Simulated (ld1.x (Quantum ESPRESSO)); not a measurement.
# Pseudopotential generation for Sb: TM, PBE

Task: generate the file, and judge it by its errors in other configurations, its logarithmic derivatives, its ghosts and its cutoff.

Program: ld1.x (Quantum ESPRESSO) 7.5. Reference atom: PBE, scalar-relativistic, spherical and spin-unpolarised. All values are calculated.

### 1 Settings

The settings as typed:

```json
{"element": "antimony (Sb, Z = 51)", "type": "norm-conserving Troullier–Martins (Kleinman–Bylander form)", "frozen core": "[Kr] 4d10", "valence charge": "5", "reference configuration": "5s1.5 5p3.5", "partial waves": "5s (bound): rc 1.75 bohr; 5p (bound): rc 2.55 bohr; 5d channel at -0.2 Ry: rc 2.50 bohr", "local potential": "all-electron potential smoothed inside 1.35 bohr (lloc = -2)", "core correction": "Bessel-smoothed model core inside 0.80 bohr"}
```

### 2 Generation

Input file Sb.in:

```
 &input
   title='Sb', zed=51., rel=1, dft='PBE', iswitch=3,
   config='[Kr] 4d10 5s1.5 5p3.5 5d-2',
   nld=3, rlderiv=2.75, eminld=-3.0, emaxld=5.0, deld=0.02
 /
 &inputp
   pseudotype=2, tm=.true., lloc=-2, rcloc=1.35,
   nlcc=.true., new_core_ps=.true., rcore=0.80,
   file_pseudopw='Sb.UPF', file_wfcaegen='ae.wfc', file_wfcncgen='nc.wfc', file_beta='beta', file_chi='chi'
 /
3
5S  1  0   1.50   0.00  1.75  1.75  0.0
5P  2  1   3.50   0.00  2.55  2.55  0.0
5D  3  2  -2.00  -0.20  2.50  2.50  0.0
 &test
   configts(1)='5s1.5 5p3.5'
 /
```

On the command line:

```bash
ld1.x < Sb.in > Sb.out
```

What the program wrote to Sb.out (without the banner and most projector matrices):

```text
     Program LD1 v.7.5
     --------------------------- All-electron run ----------------------------

     Sb
     scalar relativistic calculation

     atomic number is 51.00
     dft =PBE   lsd =0 sic =0 latt =0  beta=0.20 tr2=1.0E-14
     Exchange-correlation= PBE
                           (   1   4   3   4   0   0   0)
     mesh =1243 r(mesh) =  98.80758 a.u. xmin = -7.00 dx = 0.01250
     1 Ry =  13.60569312 eV, c = 137.03599908

     n l     nl                  e(Ry)          e(Ha)          e(eV)
     1 0     1S 1( 2.00)     -2227.4907     -1113.7454    -30306.5551
     2 0     2S 1( 2.00)      -339.0039      -169.5020     -4612.3836
     2 1     2P 1( 6.00)      -304.3381      -152.1691     -4140.7313
     3 0     3S 1( 2.00)       -66.5072       -33.2536      -904.8770
     3 1     3P 1( 6.00)       -55.2081       -27.6041      -751.1449
     4 0     4S 1( 2.00)       -10.9937        -5.4969      -149.5775
     4 1     4P 1( 6.00)        -7.5355        -3.7678      -102.5263
     3 2     3D 1(10.00)       -37.9705       -18.9852      -516.6149
     4 2     4D 1(10.00)        -2.5149        -1.2574       -34.2166
     5 0     5S 1( 1.50)        -0.9728        -0.4864       -13.2362
     5 1     5P 1( 3.50)        -0.3765        -0.1883        -5.1227

     final scf error:  9.7E-15 reached in  25 iterations

     Etot =  -12962.611956 Ry,   -6481.305978 Ha, -176365.320352 eV

     Ekin =   13557.692406 Ry,    6778.846203 Ha,  184461.802330 eV
     Encl =  -31348.429669 Ry,  -15674.214834 Ha, -426517.113962 eV
     Eh   =    5168.277289 Ry,    2584.138644 Ha,   70317.994764 eV
     Exc  =    -340.151982 Ry,    -170.075991 Ha,   -4628.003484 eV

     normalization and overlap integrals

     s(1S/1S) =  1.000000  <r> =   0.0284  <r2> =    0.0011  r(max) =   0.0184
     s(2S/2S) =  1.000000  <r> =   0.1226  <r2> =    0.0177  r(max) =   0.1034
     s(2P/2P) =  1.000000  <r> =   0.1071  <r2> =    0.0140  r(max) =   0.0826
     s(3S/3S) =  1.000000  <r> =   0.3305  <r2> =    0.1249  r(max) =   0.2991
     s(3P/3P) =  1.000000  <r> =   0.3288  <r2> =    0.1254  r(max) =   0.2918
     s(4S/4S) =  1.000000  <r> =   0.7908  <r2> =    0.7071  r(max) =   0.7266
     s(4P/4P) =  1.000000  <r> =   0.8522  <r2> =    0.8289  r(max) =   0.7639
     s(3D/3D) =  1.000000  <r> =   0.3054  <r2> =    0.1106  r(max) =   0.2449
     s(4D/4D) =  1.000000  <r> =   1.0288  <r2> =    1.2507  r(max) =   0.8442
     s(5S/5S) =  1.000000  <r> =   2.2139  <r2> =    5.5797  r(max) =   1.8789
     s(5P/5P) =  1.000000  <r> =   2.8808  <r2> =    9.6542  r(max) =   2.3237

     ------------------------ End of All-electron run ------------------------

     --------------------- Generating NC pseudopotential ---------------------

      Generating local potential from pseudized AE potential:
      Matching radius rcloc =   1.3500
      Enforcing V''(0)=0 (lloc=-2)

      Local pseudo, rcloc= 1.341 Estimated cut-off energy=    17.76 Ry

      Computing core charge for nlcc:

       r > 0.80 : true rho core
      Core charge pseudized with two Bessel functions
      Integrated core pseudo-charge :  21.50

      Wfc   5S  rcut= 1.765  Using Troullier-Martins method

      Wfc   5P  rcut= 2.568  Using Troullier-Martins method

      Wfc   5D  rcut= 2.505  Using Troullier-Martins method

     ------------------- End of pseudopotential generation -------------------

     [... the all-electron block is printed once more ...]


     Computing logarithmic derivative in   2.75094
     Computing logarithmic derivative in   2.75094
     Computing the partial wave expansion
     R is outside the sphere for l=    0 j= 0.00
     R is outside the sphere for l=    1 j= 0.00
     R is outside the sphere for l=    2 j= 0.00

     ---------------------- Testing the pseudopotential ----------------------

     Sb
     scalar relativistic calculation

     atomic number is 51.00   valence charge is  5.00
     dft =PBE   lsd =0 sic =0 latt =0  beta=0.20 tr2=1.0E-14
     mesh =1243 r(mesh) =  98.80758 xmin = -7.00 dx = 0.01250

     n l     nl             e AE (Ry)        e PS (Ry)    De AE-PS (Ry)
     1 0     5S   1( 1.50)       -0.97284       -0.97284        0.00000
     2 1     5P   1( 3.50)       -0.37651       -0.37651        0.00000

     eps = 1.6E-15  iter =  4

     Etot =  -12962.611956 Ry,   -6481.305978 Ha, -176365.320352 eV
     Etotps =   -56.998110 Ry,     -28.499055 Ha,    -775.498795 eV

     Ekin =       3.319761 Ry,       1.659881 Ha,      45.167652 eV
     Encl =     -22.067969 Ry,     -11.033985 Ha,    -300.250016 eV
     Ehrt =       8.435848 Ry,       4.217924 Ha,     114.775565 eV
     Ecxc =     -49.603989 Ry,     -24.801994 Ha,    -674.896648 eV
     (Ecc =     -46.305603 Ry,     -23.152802 Ha,    -630.019830 eV)
     Epseu=       2.918238 Ry,       1.459119 Ha,      39.704653 eV

     ---------------------- End of pseudopotential test ----------------------
```

Run time: 1.5 s. Hardware: 1 thread, shared host. (Generation and the later configuration tests together.)

All-electron and pseudo partial waves u(r) = r·R(r), from the program's wave files:

| r (bohr) | 5p AE | 5p PS |
| --- | --- | --- |
| 0.128 | 0.0076 | 0.0033 |
| 0.255 | 0.1795 | 0.0132 |
| 0.382 | 0.0015 | 0.0298 |
| 0.510 | -0.2033 | 0.0533 |
| 0.638 | -0.2880 | 0.0839 |
| 0.765 | -0.2569 | 0.1211 |
| 0.893 | -0.1543 | 0.1656 |
| 1.020 | -0.0222 | 0.2162 |
| 1.148 | 0.1149 | 0.2729 |
| 1.275 | 0.2405 | 0.3332 |
| 1.402 | 0.3490 | 0.3952 |
| 1.530 | 0.4392 | 0.4565 |
| 1.658 | 0.5107 | 0.5131 |
| 1.785 | 0.5646 | 0.5617 |
| 1.912 | 0.6035 | 0.6002 |
| 2.040 | 0.6297 | 0.6277 |
| 2.168 | 0.6448 | 0.6441 |
| 2.295 | 0.6507 | 0.6506 |
| 2.422 | 0.6490 | 0.6489 |
| 2.550 | 0.6410 | 0.6410 |
| 2.678 | 0.6281 | 0.6281 |
| 2.805 | 0.6116 | 0.6116 |
| 2.932 | 0.5920 | 0.5920 |
| 3.060 | 0.5702 | 0.5702 |
| 3.188 | 0.5469 | 0.5469 |
| 3.315 | 0.5228 | 0.5228 |

### 3 Configuration tests

Input file Sb.test.in:

```
 &input
   title='Sb', zed=51., rel=1, dft='PBE', iswitch=2,
   config='[Kr] 4d10 5s1.5 5p3.5 5d-2'
 /
 &test
   file_pseudo='Sb.UPF', nconf=8,
   configts(1)='5s1.5 5p3.5',
   configts(2)='5s2 5p3',
   configts(3)='5s2 5p2',
   configts(4)='5s2 5p1',
   configts(5)='5s1 5p0',
   configts(6)='5s1 5p4',
   configts(7)='5s2 5p3.3',
   configts(8)='5s2 5p0'
 /
```

On the command line:

```bash
ld1.x < Sb.test.in > Sb.test.out
```

Sb.test.out, the pseudopotential blocks, each with the warnings that came before it:

```text
     ---------------------- Testing the pseudopotential ----------------------

     Sb
     scalar relativistic calculation

     atomic number is 51.00   valence charge is  5.00
     dft =PBE   lsd =0 sic =0 latt =0  beta=0.20 tr2=1.0E-14
     mesh =1243 r(mesh) =  98.80758 xmin = -7.00 dx = 0.01250

     n l     nl             e AE (Ry)        e PS (Ry)    De AE-PS (Ry)
     1 0     5S   1( 1.50)       -0.97284       -0.97284        0.00000
     2 1     5P   1( 3.50)       -0.37651       -0.37651        0.00000

     eps = 6.7E-16  iter =  4

     Etot =  -12962.611956 Ry,   -6481.305978 Ha, -176365.320352 eV
     Etotps =   -56.998110 Ry,     -28.499055 Ha,    -775.498798 eV

     Ekin =       3.319761 Ry,       1.659880 Ha,      45.167648 eV
     Encl =     -22.067969 Ry,     -11.033984 Ha,    -300.250012 eV
     Ehrt =       8.435848 Ry,       4.217924 Ha,     114.775563 eV
     Ecxc =     -49.603989 Ry,     -24.801994 Ha,    -674.896647 eV
     (Ecc =     -46.305603 Ry,     -23.152802 Ha,    -630.019830 eV)
     Epseu=       2.918238 Ry,       1.459119 Ha,      39.704650 eV

     ---------------------- End of pseudopotential test ----------------------

     ---------------------- Testing the pseudopotential ----------------------

     Sb
     scalar relativistic calculation

     atomic number is 51.00   valence charge is  5.00
     dft =PBE   lsd =0 sic =0 latt =0  beta=0.20 tr2=1.0E-14
     mesh =1243 r(mesh) =  98.80758 xmin = -7.00 dx = 0.01250

     n l     nl             e AE (Ry)        e PS (Ry)    De AE-PS (Ry)
     1 0     5S   1( 2.00)       -0.94302       -0.94210       -0.00092
     2 1     5P   1( 3.00)       -0.35484       -0.35476       -0.00008

     eps = 5.3E-15  iter =  9

     Etot =  -12962.908074 Ry,   -6481.454037 Ha, -176369.349231 eV
     Etotps =   -57.294056 Ry,     -28.647028 Ha,    -779.525339 eV
     dEtot_ae =      -0.296117 Ry
     dEtot_ps =      -0.295945 Ry,   Delta E=      -0.000172 Ry

     Ekin =       3.179155 Ry,       1.589578 Ha,      43.254610 eV
     Encl =     -22.440152 Ry,     -11.220076 Ha,    -305.313819 eV
     Ehrt =       8.559295 Ry,       4.279647 Ha,     116.455139 eV
     Ecxc =     -49.684016 Ry,     -24.842008 Ha,    -675.985477 eV
     (Ecc =     -46.305603 Ry,     -23.152802 Ha,    -630.019830 eV)
     Epseu=       3.091662 Ry,       1.545831 Ha,      42.064208 eV

     ---------------------- End of pseudopotential test ----------------------

     ---------------------- Testing the pseudopotential ----------------------

     Sb
     scalar relativistic calculation

     atomic number is 51.00   valence charge is  5.00
     dft =PBE   lsd =0 sic =0 latt =0  beta=0.20 tr2=1.0E-14
     mesh =1243 r(mesh) =  98.80758 xmin = -7.00 dx = 0.01250

     n l     nl             e AE (Ry)        e PS (Ry)    De AE-PS (Ry)
     1 0     5S   1( 2.00)       -1.51689       -1.51671       -0.00019
     2 1     5P   1( 2.00)       -0.88146       -0.88162        0.00016

     eps = 6.6E-15  iter =  7

     Etot =  -12962.296789 Ry,   -6481.148394 Ha, -176361.032276 eV
     Etotps =   -56.682716 Ry,     -28.341358 Ha,    -771.207638 eV
     dEtot_ae =       0.315168 Ry
     dEtot_ps =       0.315394 Ry,   Delta E=      -0.000227 Ry

     Ekin =       2.839283 Ry,       1.419642 Ha,      38.630417 eV
     Encl =     -19.270633 Ry,      -9.635316 Ha,    -262.190313 eV
     Ehrt =       5.965176 Ry,       2.982588 Ha,      81.160352 eV
     Ecxc =     -49.211849 Ry,     -24.605925 Ha,    -669.561322 eV
     (Ecc =     -46.305603 Ry,     -23.152802 Ha,    -630.019830 eV)
     Epseu=       2.995307 Ry,       1.497654 Ha,      40.753228 eV

     ---------------------- End of pseudopotential test ----------------------

     ---------------------- Testing the pseudopotential ----------------------

     Sb
     scalar relativistic calculation

     atomic number is 51.00   valence charge is  5.00
     dft =PBE   lsd =0 sic =0 latt =0  beta=0.20 tr2=1.0E-14
     mesh =1243 r(mesh) =  98.80758 xmin = -7.00 dx = 0.01250

     n l     nl             e AE (Ry)        e PS (Ry)    De AE-PS (Ry)
     1 0     5S   1( 2.00)       -2.16204       -2.16614        0.00409
     2 1     5P   1( 1.00)       -1.47592       -1.47968        0.00375

     eps = 4.4E-15  iter =  9

     Etot =  -12961.123165 Ry,   -6480.561582 Ha, -176345.064311 eV
     Etotps =   -55.507299 Ry,     -27.753649 Ha,    -755.215276 eV
     dEtot_ae =       1.488791 Ry
     dEtot_ps =       1.490811 Ry,   Delta E=      -0.002020 Ry

     Ekin =       2.294182 Ry,       1.147091 Ha,      31.213943 eV
     Encl =     -15.499120 Ry,      -7.749560 Ha,    -210.876277 eV
     Ehrt =       3.635023 Ry,       1.817512 Ha,      49.457011 eV
     Ecxc =     -48.648392 Ry,     -24.324196 Ha,    -661.895098 eV
     (Ecc =     -46.305603 Ry,     -23.152802 Ha,    -630.019830 eV)
     Epseu=       2.711008 Ry,       1.355504 Ha,      36.885145 eV

     ---------------------- End of pseudopotential test ----------------------

     BEWARE! Errors in PS-KS equations
     Warning: n=1, l=0 expected 0 nodes, found 1
     Warning: n=2, l=1 expected 0 nodes, found 1
     ---------------------- Testing the pseudopotential ----------------------

     Sb
     scalar relativistic calculation

     atomic number is 51.00   valence charge is  5.00
     dft =PBE   lsd =0 sic =0 latt =0  beta=0.20 tr2=1.0E-14
     mesh =1243 r(mesh) =  98.80758 xmin = -7.00 dx = 0.01250

     n l     nl             e AE (Ry)        e PS (Ry)    De AE-PS (Ry)
     1 0     5S   1( 1.00)       -3.65910       -3.79945        0.14036  !
     2 1     5P   1( 0.00)       -2.86151       -3.71966        0.85815  !

     eps = 5.5E-22  iter = 41

     Etot =  -12956.073328 Ry,   -6478.036664 Ha, -176276.357778 eV
     Etotps =   -50.105058 Ry,     -25.052529 Ha,    -681.714042 eV
     dEtot_ae =       6.538629 Ry
     dEtot_ps =       6.893052 Ry,   Delta E=      -0.354424 Ry

     Ekin =      -3.799454 Ry,      -1.899727 Ha,     -51.694212 eV
     Encl =       0.000000 Ry,       0.000000 Ha,       0.000000 eV
     Ehrt =       0.000000 Ry,       0.000000 Ha,       0.000000 eV
     Ecxc =     -46.305603 Ry,     -23.152802 Ha,    -630.019830 eV
     (Ecc =     -46.305603 Ry,     -23.152802 Ha,    -630.019830 eV)

     ---------------------- End of pseudopotential test ----------------------

     ---------------------- Testing the pseudopotential ----------------------

     Sb
     scalar relativistic calculation

     atomic number is 51.00   valence charge is  5.00
     dft =PBE   lsd =0 sic =0 latt =0  beta=0.20 tr2=1.0E-14
     mesh =1243 r(mesh) =  98.80758 xmin = -7.00 dx = 0.01250

     n l     nl             e AE (Ry)        e PS (Ry)    De AE-PS (Ry)
     1 0     5S   1( 1.00)       -1.00144       -1.00205        0.00061
     2 1     5P   1( 4.00)       -0.39734       -0.39734       -0.00001

     eps = 6.2E-15  iter =  7

     Etot =  -12962.311861 Ry,   -6481.155930 Ha, -176361.237344 eV
     Etotps =   -56.697825 Ry,     -28.348912 Ha,    -771.413206 eV
     dEtot_ae =       0.300095 Ry
     dEtot_ps =       0.300285 Ry,   Delta E=      -0.000190 Ry

     Ekin =       3.459882 Ry,       1.729941 Ha,      47.074100 eV
     Encl =     -21.716003 Ry,     -10.858002 Ha,    -295.461276 eV
     Ehrt =       8.323329 Ry,       4.161664 Ha,     113.244660 eV
     Ecxc =     -49.530543 Ry,     -24.765271 Ha,    -673.897367 eV
     (Ecc =     -46.305603 Ry,     -23.152802 Ha,    -630.019830 eV)
     Epseu=       2.765510 Ry,       1.382755 Ha,      37.626678 eV

     ---------------------- End of pseudopotential test ----------------------

     ---------------------- Testing the pseudopotential ----------------------

     Sb
     scalar relativistic calculation

     atomic number is 51.00   valence charge is  5.00
     dft =PBE   lsd =0 sic =0 latt =0  beta=0.20 tr2=1.0E-14
     mesh =1243 r(mesh) =  98.80758 xmin = -7.00 dx = 0.01250

     n l     nl             e AE (Ry)        e PS (Ry)    De AE-PS (Ry)
     1 0     5S   1( 2.00)       -0.79002       -0.78917       -0.00085
     2 1     5P   1( 3.30)       -0.21468       -0.21473        0.00004

     eps = 2.8E-15  iter = 12

     Etot =  -12962.993236 Ry,   -6481.496618 Ha, -176370.507929 eV
     Etotps =   -57.379230 Ry,     -28.689615 Ha,    -780.684191 eV
     dEtot_ae =      -0.381280 Ry
     dEtot_ps =      -0.381119 Ry,   Delta E=      -0.000161 Ry

     Ekin =       3.238565 Ry,       1.619282 Ha,      44.062917 eV
     Encl =     -23.252828 Ry,     -11.626414 Ha,    -316.370836 eV
     Ehrt =       9.342097 Ry,       4.671049 Ha,     127.105707 eV
     Ecxc =     -49.802334 Ry,     -24.901167 Ha,    -677.595269 eV
     (Ecc =     -46.305603 Ry,     -23.152802 Ha,    -630.019830 eV)
     Epseu=       3.095270 Ry,       1.547635 Ha,      42.113290 eV

     ---------------------- End of pseudopotential test ----------------------

     ---------------------- Testing the pseudopotential ----------------------

     Sb
     scalar relativistic calculation

     atomic number is 51.00   valence charge is  5.00
     dft =PBE   lsd =0 sic =0 latt =0  beta=0.20 tr2=1.0E-14
     mesh =1243 r(mesh) =  98.80758 xmin = -7.00 dx = 0.01250

     n l     nl             e AE (Ry)        e PS (Ry)    De AE-PS (Ry)
     1 0     5S   1( 2.00)       -2.85948       -2.87579        0.01631  !
     2 1     5P   1( 0.00)       -2.12122       -2.13743        0.01621  !

     eps = 3.0E-17  iter =  7

     Etot =  -12959.328843 Ry,   -6479.664422 Ha, -176320.651321 eV
     Etotps =   -53.703608 Ry,     -26.851804 Ha,    -730.674805 eV
     dEtot_ae =       3.283113 Ry
     dEtot_ps =       3.294503 Ry,   Delta E=      -0.011389 Ry

     Ekin =       1.551168 Ry,       0.775584 Ha,      21.104721 eV
     Encl =     -11.154425 Ry,      -5.577212 Ha,    -151.763679 eV
     Ehrt =       1.768804 Ry,       0.884402 Ha,      24.065810 eV
     Ecxc =     -48.005078 Ry,     -24.002539 Ha,    -653.142353 eV
     (Ecc =     -46.305603 Ry,     -23.152802 Ha,    -630.019830 eV)
     Epseu=       2.135922 Ry,       1.067961 Ha,      29.060696 eV

     ---------------------- End of pseudopotential test ----------------------
```

1 test gave no usable energy difference (5s1 5p0).

Energies count from the reference configuration 5s1.5 5p3.5; the error is all-electron less pseudo.

```csv
valence configuration,charge,ΔE all-electron (eV),error AE − PS (meV)
5s2 5p3,0,-4.029,-2.3
5s2 5p2,+1,4.288,-3.1
5s2 5p1,+2,20.256,-27
5s1 5p4,0,4.083,-2.6
5s2 5p3.3,-0.3,-5.188,-2.2
5s2 5p0,+3,44.669,-155
```

### 4 Logarithmic derivatives

Taken from the files of the generation run. The phase is arctan(r·u′/u) with u = r·R, unwrapped, with energies in Ry. A pole is an energy at which the radial function vanishes at the test radius. The pseudo phase is shifted by a multiple of π to meet the all-electron one at the reference energy. Levels narrower than the energy grid can be missing from the poles. The last column is the largest difference on the grid between −1 and +1 Ry.

| channel | radius (bohr) | reference (Ry) | poles AE | poles PS | window around the reference with phases within 0.05 rad (Ry) | largest difference near zero (rad) |
| --- | --- | --- | --- | --- | --- | --- |
| s | 2.75 | -0.97 | -0.07 | -2.14, -0.06 | -2.0 to 2.8 | 0.005 |
| p | 2.75 | -0.38 | 1.11 | 0.95, 2.61 | below 1.2 | 0.023 |
| d | 2.75 | -0.20 | -2.48, 3.22 | 1.36 | -2.3 to 0.3 | 0.619 |

Phases (rad) along the scan:

| E (Ry) | d AE | d PS | s AE | s PS |
| --- | --- | --- | --- | --- |
| -3.00 | 1.337 | -1.779 | 1.289 | 4.427 |
| -2.52 | -1.250 | -1.796 | 1.230 | 4.362 |
| -2.04 | -1.791 | -1.819 | 1.110 | 1.158 |
| -1.56 | -1.835 | -1.849 | 0.730 | 0.745 |
| -1.08 | -1.883 | -1.891 | -0.773 | -0.772 |
| -0.60 | -1.955 | -1.958 | -1.393 | -1.392 |
| -0.12 | -2.085 | -2.085 | -1.560 | -1.558 |
| 0.36 | -2.386 | -2.438 | -1.647 | -1.643 |
| 0.84 | -3.232 | -3.851 | -1.713 | -1.708 |
| 1.32 | -4.119 | -4.681 | -1.781 | -1.774 |
| 1.80 | -4.441 | -5.065 | -1.872 | -1.861 |
| 2.28 | -4.580 | -5.898 | -2.029 | -2.009 |
| 2.76 | -4.659 | -7.140 | -2.399 | -2.353 |
| 3.24 | -4.715 | -7.512 | -3.362 | -3.301 |
| 3.72 | -4.760 | -7.653 | -4.119 | -4.112 |
| 4.20 | -4.804 | -7.729 | -4.387 | -4.391 |
| 4.68 | -4.853 | -7.779 | -4.507 | -4.515 |

### 5 Cutoff and ghost test in a Bessel basis

This step uses the generator's waves and projectors in a separate script. Basis: spherical Bessel functions vanishing at 20 bohr, q² up to the cutoff; potential fixed at the reference.

All-electron valence levels (Ry): 5s -0.9728, 5p -0.3765. The lowest levels of each channel (Ry) by cutoff; the last column sums, over occupied levels, occupation times the distance from the level at 400 Ry. A positive value at high cutoff is not a bound level.

| cutoff (Ry) | s #1 | s #2 | p #1 | d #1 | f #1 | Σ f·Δε (mRy) |
| --- | --- | --- | --- | --- | --- | --- |
| 8 | -0.9486 | -0.0409 | -0.3713 | 0.0510 | 0.1097 | 54.6 |
| 12 | -0.9710 | -0.1453 | -0.3753 | 0.0509 | 0.1097 | 7.1 |
| 18 | -1.4525 | -0.9571 | -0.3763 | 0.0505 | 0.1097 | 24.4 |
| 25 | -1.9575 | -0.9694 | -0.3764 | 0.0503 | 0.1097 | 5.6 |
| 35 | -2.1348 | -0.9723 | -0.3765 | 0.0503 | 0.1097 | 0.9 |
| 45 | -2.1393 | -0.9724 | -0.3765 | 0.0503 | 0.1097 | 0.7 |
| 400 | -2.1446 | -0.9728 | -0.3765 | 0.0503 | 0.1097 | 0.0 |

The sum stays within 10 mRy from 25 Ry and within 1 mRy from 35 Ry. The sum leaves out empty levels, which can need more. Ghost test: ghost state, bound below the all-electron valence or empty levels of the same l: s at -29.2 eV.

### 6 What came out

```
                                                quantity                                    value
               cutoffs for 10 and 1 mRy, occupied levels                          25 Ry and 35 Ry
                                            bound ghosts                           s at -29.18 eV
                            largest test error (AE − PS)  -155 meV, for 5s2 5p0 (1 test unsolved)
largest phase difference near zero energy, channels read                                0.619 rad
```

**Reading.** A bound ghost (s) makes it unfit for use: electrons can fall into a state that the atom doesn't have. By total energies transferability is poor: the largest error is 155 meV on 44.7 eV, for 5s2 5p0. Of the tests 1 gave no usable energy difference, which is a warning in itself. The potential is soft on the atom at that tolerance: the looser tolerance needs 25 Ry. The slowest occupied level is 5s: taken alone it needs 35 Ry to come within 1 mRy, against 15 Ry for 5p. Near zero energy the largest phase difference among the channels read is 0.62 rad, in the d channel. The pseudo curves have a pole with no partner nearby in the atom's: s at -2.14 Ry.
